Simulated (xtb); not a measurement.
# CH5GeSe (SMILES C[Se][GeH2]): GFN1-xTB

We compute a geometry optimisation of CH5GeSe. 

The results are computed with xtb 6.7.1.

2 further runs of the same task are left out: 2 set aside as unsound or not needed.

### 1 Starting point

The species is CH5GeSe (8 atoms), meant as a doublet with charge 0. As SMILES, `C[Se][GeH2]`. All atoms were displaced at random from a relaxed shape. The run starts from this shape.

Bond lengths: C1–Se2 1.956 Å, Se2–Ge3 2.345 Å, C1–H4 1.043 Å, C1–H5 1.207 Å, C1–H6 1.140 Å, Ge3–H7 1.505 Å, Ge3–H8 1.689 Å. Angles: C1–Se2–Ge3 98.6°, Se2–C1–H4 106.4°, Se2–C1–H5 104.7°, Se2–C1–H6 107.0°, Se2–Ge3–H7 102.6°, Se2–Ge3–H8 96.9°, H4–C1–H5 109.0°, H4–C1–H6 123.6°, H5–C1–H6 104.7°, H7–Ge3–H8 102.6°.

### 2 A geometry optimisation at GFN1-xTB

Input file .CHRG:

```
0
```

Input file .UHF:

```
1
```

Input file detailed.inp:

```
$opt
   hessian=lindh
$end
```

Input file struc.xyz:

```xyz
8
CH5GeSe
C     -0.841410     1.045740    -0.472180
Se     0.844580     0.854190     0.500490
Ge     1.297320    -1.386610    -0.021500
H     -0.588840     1.200390    -1.472020
H     -1.336980     2.055100    -0.032210
H     -1.528590     0.208010    -0.116790
H      2.204790    -1.809580     1.102170
H     -0.196590    -2.013110     0.456930
```

Run with:

```sh
$ xtb struc.xyz --input detailed.inp --gfn 1 -o tight --parallel 1 > run.log
```

The program printed:

```text
* xtb version 6.7.1
[...]
          :  # basis functions                  34          :
[...]
          :  # electrons                        19          :
[...]
          :  Hamiltonian                  GFN1-xTB          :
[...]
          :  net charge                          0          :
          :  unpaired electrons                  1          :
[...]
   *** convergence criteria satisfied after 11 iterations ***
[...]
   *** GEOMETRY OPTIMIZATION CONVERGED AFTER 15 ITERATIONS ***
[...]
   *** convergence criteria satisfied after 3 iterations ***
[...]
         ::                     SUMMARY                     ::
         :::::::::::::::::::::::::::::::::::::::::::::::::::::
         :: total energy              -9.804920238639 Eh    ::
         :: gradient norm              0.000154362350 Eh/a0 ::
         :: HOMO-LUMO gap              2.990886681837 eV    ::
         ::.................................................::
         :: SCC energy                -9.879275693843 Eh    ::
         :: -> electrostatic           0.010468573854 Eh    ::
         :: repulsion energy           0.076870519338 Eh    ::
         :: dispersion energy         -0.002515064133 Eh    ::
         :: halogen bond corr.         0.000000000000 Eh    ::
         :: add. restraining           0.000000000000 Eh    ::
         :: total charge              -0.000000000000 e     ::
         :::::::::::::::::::::::::::::::::::::::::::::::::::::
[...]
        10        1.0000           -0.3514375              -9.5631 (HOMO)
        11                         -0.2415245              -6.5722 (LUMO)
[...]
     #   Z sym  total        # sym  WBO       # sym  WBO       # sym  WBO
 ---------------------------------------------------------------------------
     1   6 C    3.989 --     5 H    1.001     4 H    0.999     6 H    0.999
                             2 Se   0.945
     2  34 Se   2.384 --     3 Ge   1.390     1 C    0.945
     3  32 Ge   3.331 --     2 Se   1.390     7 H    0.944     8 H    0.943
     4   1 H    1.010 --     1 C    0.999
     5   1 H    1.011 --     1 C    1.001
     6   1 H    1.007 --     1 C    0.999
     7   1 H    0.998 --     3 Ge   0.944
     8   1 H    0.999 --     3 Ge   0.943
 ---------------------------------------------------------------------------
[...]
          | TOTAL ENERGY               -9.804920238639 Eh   |
          | GRADIENT NORM               0.000154362350 Eh/α |
          | HOMO-LUMO GAP               2.990886681837 eV   |
           -------------------------------------------------
[...]
```

Standard error:

```text
normal termination of xtb
```

It also wrote xtbopt.xyz:

```text
8
 energy: -9.804920238639 gnorm: 0.000154362350 xtb: 6.7.1
C           -0.86490525893981        1.13689041214121       -0.42392308103660
Se           0.76465952147489        0.78636337641400        0.59071070532304
Ge           1.18033045911349       -1.40227646050983        0.06616600821884
H           -0.66381931575876        1.16961303729132       -1.48843506663916
H           -1.21953553525603        2.10739864077317       -0.10103433978649
H           -1.62975801427965        0.39416171603236       -0.22635343651224
H            2.26464647046570       -1.77036339351326        1.03385154581491
H            0.02266167318037       -2.26765732862921        0.49390766461686
```

Run time: 0.11 s. Hardware: 1 thread of Intel Xeon Platinum 8488C (Sapphire Rapids), shared host.

Steps, from the record of the run:

```tsv
step	energy from the first frame kept (eV)
0	0.0000
1	-0.5763
2	-0.6130
3	-0.6448
4	-0.6508
5	-0.6538
6	-0.6557
7	-0.6561
8	-0.6567
9	-0.6573
10	-0.6575
11	-0.6576
12	-0.6577
13	-0.6577
14	-0.6577
```

After the run. Bond lengths: C1–Se2 1.951 Å, Se2–Ge3 2.289 Å, C1–H4 1.084 Å, C1–H5 1.083 Å, C1–H6 1.084 Å, Ge3–H7 1.499 Å, Ge3–H8 1.507 Å. Angles: C1–Se2–Ge3 101.8°, Se2–C1–H4 111.2°, Se2–C1–H5 106.2°, Se2–C1–H6 111.8°, Se2–Ge3–H7 102.6°, Se2–Ge3–H8 110.2°, H4–C1–H5 109.1°, H4–C1–H6 109.3°, H5–C1–H6 109.2°, H7–Ge3–H8 103.4°.

### 3 Results

At GFN1-xTB:

```
                   quantity         value
    total energy at the end   -9.80492 Eh
              dipole moment        1.66 D
HOMO energy (partly filled)      -9.56 eV
                LUMO energy      -6.57 eV
          dispersion energy  -6.60 kJ/mol
```

**Reading.** At the final geometry: Bond lengths: C1–Se2 1.951 Å, Se2–Ge3 2.289 Å, C1–H4 1.084 Å, C1–H5 1.083 Å, C1–H6 1.084 Å, Ge3–H7 1.499 Å, Ge3–H8 1.507 Å. Angles: C1–Se2–Ge3 101.8°, Se2–C1–H4 111.2°, Se2–C1–H5 106.2°, Se2–C1–H6 111.8°, Se2–Ge3–H7 102.6°, Se2–Ge3–H8 110.2°, H4–C1–H5 109.1°, H4–C1–H6 109.3°, H5–C1–H6 109.2°, H7–Ge3–H8 103.4°. The optimisation took 15 steps and changed the energy by -0.658 eV. Mulliken charges run from -0.08 on C1 to +0.07 on Se2.
